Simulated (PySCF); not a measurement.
# C4H8Si: runs on many settings, part 2 of 2

PySCF 2.14.0. Atoms count from 0. The steps go on from the part before.

### 6 Spin-spin couplings: BHandHLYP/def2-SVP

Job settings and geometry (Å):

```
{"job": {"kind": "j", "xc": "BHandHLYP", "basis": "def2-SVP", "scf": {"conv": 1e-07}}, "charge": 0, "multiplicity": 1}
C      1.845974     0.334002     1.139325
C      1.646203    -0.407923     0.059250
Si     0.007900    -0.607871    -0.819231
C     -1.592652    -0.416624     0.159856
C     -1.265320     0.781671    -0.739872
H      2.811373     0.417720     1.614685
H      1.047062     0.892719     1.598787
H      2.486534    -0.948028    -0.359554
H      0.010416    -1.482672    -1.982217
H     -1.558391    -0.230907     1.223994
H     -2.470075    -0.984401    -0.114029
H     -1.939965     0.946157    -1.567709
H     -1.033447     1.706642    -0.231012
```

With the program's defaults for keys left out, this is: BHandHLYP/def2-SVP indirect spin-spin coupling, non-relativistic, gas phase.

Output:

```text
final grid: 99736 points
cycle   1  E = -446.3191197387  dE =  5.374e-01  |g| = 3.292e-01  |ddm| = 3.532e+00
cycle   2  E = -446.3336192711  dE = -1.450e-02  |g| = 2.633e-01  |ddm| = 6.584e-01
cycle   3  E = -446.3529765698  dE = -1.936e-02  |g| = 4.633e-02  |ddm| = 3.184e-01
cycle   4  E = -446.3535270732  dE = -5.505e-04  |g| = 1.958e-02  |ddm| = 6.885e-02
cycle   5  E = -446.3536330560  dE = -1.060e-04  |g| = 2.885e-03  |ddm| = 1.983e-02
cycle   6  E = -446.3536350761  dE = -2.020e-06  |g| = 1.245e-03  |ddm| = 3.971e-03
cycle   7  E = -446.3536355260  dE = -4.500e-07  |g| = 2.345e-04  |ddm| = 1.372e-03
cycle   8  E = -446.3536355487  dE = -2.269e-08  |g| = 4.102e-05  |ddm| = 4.268e-04
converged SCF energy = -446.3536355487

Indirect spin-spin couplings (Hz)
  i      j    bonds     total        FC       PSO       DSO        SD
  0 C    1 C    1    202.363   211.681    -9.452     0.134         -
  0 C    2 Si   2     12.736    12.470    -0.257     0.025     0.497
  0 C    3 C    3      7.888     7.854     0.043    -0.010         -
  0 C    4 C    3      7.885     7.850     0.045    -0.010         -
  0 C    5 H    1    238.342   237.883    -0.116     0.575         -
  0 C    6 H    1    229.069   228.508    -0.075     0.636         -
  0 C    7 H    2    -17.879   -15.860    -1.499    -0.519         -
  0 C    8 H    3      5.487     5.804     0.139    -0.456         -
  0 C    9 H    4     -0.250    -0.244    -0.123     0.116         -
  0 C   10 H    4      0.412     0.539     0.160    -0.287         -
  0 C   11 H    4      0.394     0.522     0.160    -0.289         -
  0 C   12 H    4     -0.248    -0.240    -0.119     0.111         -
  1 C    2 Si   1   -125.219  -125.477     1.735    -0.100    -1.377
  1 C    3 C    2     -3.248    -3.166    -0.047    -0.035         -
  1 C    4 C    2     -3.235    -3.152    -0.047    -0.036         -
  1 C    5 H    2    -12.994   -11.126    -1.309    -0.559         -
  1 C    6 H    2    -11.034    -9.151    -1.398    -0.485         -
  1 C    7 H    1    223.225   222.356     0.062     0.807         -
  1 C    8 H    2     23.001    23.345    -0.081    -0.263         -
  1 C    9 H    3      1.766     1.852    -0.066    -0.020         -
  1 C   10 H    3      0.381     0.610     0.137    -0.366         -
  1 C   11 H    3      0.415     0.646     0.137    -0.367         -
  1 C   12 H    3      1.738     1.824    -0.062    -0.023         -
  2 Si   3 C    1    -51.931   -53.835     1.196    -0.080     0.788
  2 Si   4 C    1    -52.382   -54.293     1.194    -0.080     0.797
  2 Si   5 H    3    -18.015   -18.121    -0.230     0.293     0.042
  2 Si   6 H    3    -12.239   -12.085    -0.165    -0.011     0.022
  2 Si   7 H    2     -3.060    -3.320     0.165     0.142    -0.047
  2 Si   8 H    1   -236.883  -236.981     0.416    -0.273    -0.045
  2 Si   9 H    2      4.570     4.386    -0.197     0.200     0.180
  2 Si  10 H    2      4.850     4.627    -0.148     0.210     0.161
  2 Si  11 H    2      4.924     4.694    -0.148     0.209     0.169
  2 Si  12 H    2      4.606     4.425    -0.197     0.202     0.175
  3 C    4 C    1     45.194    45.501    -0.501     0.194         -
  3 C    5 H    4     -2.623    -2.548     0.175    -0.250         -
  3 C    6 H    4     -2.094    -2.182    -0.094     0.183         -
  3 C    7 H    3      2.930     3.157     0.158    -0.385         -
  3 C    8 H    2      3.247     3.438     0.171    -0.362         -
  3 C    9 H    1    208.087   206.471     0.804     0.812         -
  3 C   10 H    1    209.368   207.769     0.811     0.788         -
  3 C   11 H    2     -6.884    -6.984     0.355    -0.256         -
  3 C   12 H    2     -6.367    -6.472     0.349    -0.244         -
  4 C    5 H    4     -2.630    -2.555     0.175    -0.250         -
  4 C    6 H    4     -2.096    -2.182    -0.092     0.178         -
  4 C    7 H    3      2.898     3.125     0.158    -0.384         -
  4 C    8 H    2      3.450     3.640     0.172    -0.362         -
  4 C    9 H    2     -6.369    -6.474     0.347    -0.242         -
  4 C   10 H    2     -6.934    -7.031     0.354    -0.256         -
  4 C   11 H    1    209.095   207.494     0.813     0.788         -
  4 C   12 H    1    208.397   206.788     0.799     0.810         -
  5 H    6 H    2     -3.704    -2.994     2.691    -3.401         -
  5 H    7 H    3     13.530    14.035     0.159    -0.664         -
  5 H    8 H    4      1.762     2.512     0.696    -1.446         -
  5 H   10 H    5     -0.669    -0.200     0.761    -1.230         -
  5 H   11 H    5     -0.667    -0.196     0.761    -1.232         -
  6 H    7 H    3     15.782    17.352     1.679    -3.248         -
  6 H    8 H    4     -0.488     0.672     0.587    -1.748         -
  6 H    9 H    5      0.760     0.118    -1.092     1.734         -
  6 H   10 H    5     -0.463    -0.140     0.534    -0.857         -
  6 H   11 H    5     -0.460    -0.134     0.538    -0.865         -
  6 H   12 H    5      0.754     0.130    -1.061     1.685         -
  7 H    8 H    3     -0.639    -0.584     0.103    -0.158         -
  7 H    9 H    4     -0.577    -0.012     0.677    -1.242         -
  7 H   10 H    4     -0.491     0.204     0.751    -1.446         -
  7 H   11 H    4     -0.495     0.200     0.749    -1.444         -
  7 H   12 H    4     -0.567    -0.003     0.674    -1.237         -
  8 H    9 H    3     -0.507     0.827     0.998    -2.332         -
  8 H   10 H    3      1.818     2.058     0.226    -0.467         -
  8 H   11 H    3      1.779     2.017     0.224    -0.462         -
  8 H   12 H    3     -0.514     0.817     0.999    -2.331         -
  9 H   10 H    2    -12.940   -12.577     2.327    -2.690         -
  9 H   11 H    3      5.643     6.389     1.714    -2.460         -
  9 H   12 H    3     11.141    10.913     0.281    -0.053         -
 10 H   11 H    3     11.613    11.420     0.328    -0.135         -
 10 H   12 H    3      5.531     6.275     1.709    -2.453         -
 11 H   12 H    2    -12.989   -12.629     2.325    -2.685         -
```

Run time: 18 s. Hardware: 1 thread of Intel Xeon Platinum 8488C, shared host; peak memory 0.59 GiB.

The basis is not made for couplings: without tight functions at the nuclei these values are rough.

Couplings of 1 Hz or more over one to four bonds, nine at most for each number, with means over like pairs (isotopes 13C, 1H, 29Si):

| pair | bonds | J (Hz) | Fermi contact (Hz) | dihedral (°) |
| --- | --- | --- | --- | --- |
| C0–H5 | 1 | 238.3 | 237.9 | – |
| Si2–H8 | 1 | -236.9 | -237.0 | – |
| C0–H6 | 1 | 229.1 | 228.5 | – |
| C1–H7 | 1 | 223.2 | 222.4 | – |
| C3–H10 | 1 | 209.2 | 207.6 | – |
| C3–H9 | 1 | 208.2 | 206.6 | – |
| C0–C1 | 1 | 202.4 | 211.7 | – |
| C1–Si2 | 1 | -125.2 | -125.5 | – |
| Si2–C3 | 1 | -52.2 | -54.1 | – |
| C1–H8 | 2 | 23.0 | 23.3 | – |
| C0–H7 | 2 | -17.9 | -15.9 | – |
| C1–H5 | 2 | -13.0 | -11.1 | – |
| H9–H10 | 2 | -13.0 | -12.6 | – |
| C0–Si2 | 2 | 12.7 | 12.5 | – |
| C1–H6 | 2 | -11.0 | -9.2 | – |
| C3–H11 | 2 | -6.9 | -7.0 | – |
| C3–H12 | 2 | -6.4 | -6.5 | – |
| Si2–H10 | 2 | 4.9 | 4.7 | – |
| Si2–H5 | 3 | -18.0 | -18.1 | 180 |
| H6–H7 | 3 | 15.8 | 17.4 | 180 |
| H5–H7 | 3 | 13.5 | 14.0 | 0 |
| Si2–H6 | 3 | -12.2 | -12.1 | 0 |
| H10–H11 | 3 | 11.6 | 11.4 | 0 |
| H9–H12 | 3 | 11.1 | 10.9 | 0 |
| C0–C3 | 3 | 7.9 | 7.9 | -28 |
| H9–H11 | 3 | 5.6 | 6.3 | -134 |
| C0–H8 | 3 | 5.5 | 5.8 | -179 |
| C3–H5 | 4 | -2.6 | -2.6 | – |
| C3–H6 | 4 | -2.1 | -2.2 | – |
| H5–H8 | 4 | 1.8 | 2.5 | – |

The spin-dipole term was solved for some atoms only; pairs without it lack that part.

Joined with the shifts from before (PBE0/pcSseg-1, scaled to CDCl3 for protons on carbon, raw for the others), the couplings predict the line list below for 300 MHz.

¹H NMR δ 6.15 (m, 1H), 6.07 (m, 1H), 5.64 (m, 1H), 3.19 (m, 1H), 0.78 (m, 2H), 0.71 (m, 2H).

### 7 Side by side: NMR shifts

Shifts (ppm) of some atoms, chosen among heavy atoms and hydrogens apart, means over like atoms, with basis size and wall time:

| run | C0 | C1 | C3 | H7 | H8 | H9 | Si2 | functions | time |
| --- | --- | --- | --- | --- | --- | --- | --- | --- | --- |
| PBE0/pcSseg-1 | 140.1 | 137.3 | 0.0 | 6.41 | 3.19 | 0.72 | -135.2 | 132 | 18 s |
| LDA/pcSseg-1 | 142.6 | 145.6 | 2.5 | 6.69 | 3.42 | 0.87 | -144.6 | 132 | 22 s |

### 8 Results

What follows sums up all 2 parts.

| quantity | value |
| --- | --- |
| ¹³C shifts against TMS (PBE0/pcSseg-1, means over atoms taken as alike) | 140.1, 137.3, 0.0 ppm |
| ¹H shifts against TMS (PBE0/pcSseg-1, means over atoms taken as alike) | 6.41, 6.33, 5.87, 3.19, 0.72, 0.65 ppm |
| ²⁹Si shifts against TMS (PBE0/pcSseg-1) | -135.2 ppm |
| potential on the surface of density 0.002 e/bohr³, 1st and 99th percentile | -0.66 V and 0.83 V |
| lowest singlet (PBE0/def2-SVPD) | 4.95 eV (250 nm), f = 0.174 |
| lowest triplet | 3.59 eV |
| largest coupling of the table (BHandHLYP/def2-SVP) | ¹J(C,H) C0–H5, 238.3 Hz |
| range of the shift of Si2 | -144.6 to -135.2 ppm |
| property runs in this session | 5, of which 0 failed and 1 gave unsound results |

What this shows: Single values in the summary come from the first sound run of each kind (PBE0/pcSseg-1; PBE0/def2-SVPD; BHandHLYP/def2-SVP), which need not be the best level. At PBE0/pcSseg-1: The largest span, 364 ppm, is at Si2, where the paramagnetic term is -398 ppm. By nearest atom (PBE0/pcSseg-1), the HOMO sits on Si2 24 %; C3, C4 about 20 % each and the LUMO on C0, C1 about 25 % each; Si2 12 %. The lowest singlet, at 4.95 eV, is HOMO→LUMO 0.97 and is bright. The lowest triplet lies 1.37 eV below the lowest singlet (triplets in Tamm-Dancoff, singlets in full TDDFT). Of the pairs tabulated at BHandHLYP/def2-SVP, C0–H5 couples most strongly (238.3 Hz; Fermi contact 237.9 Hz). Couplings across rotatable bonds belong to this one conformer; where others are populated, the observed values are averages. Across the 2 runs the shift of Si2 moves most, between -144.6 (LDA/pcSseg-1) and -135.2 ppm (PBE0/pcSseg-1). Couplings from bases without tight functions are rough.
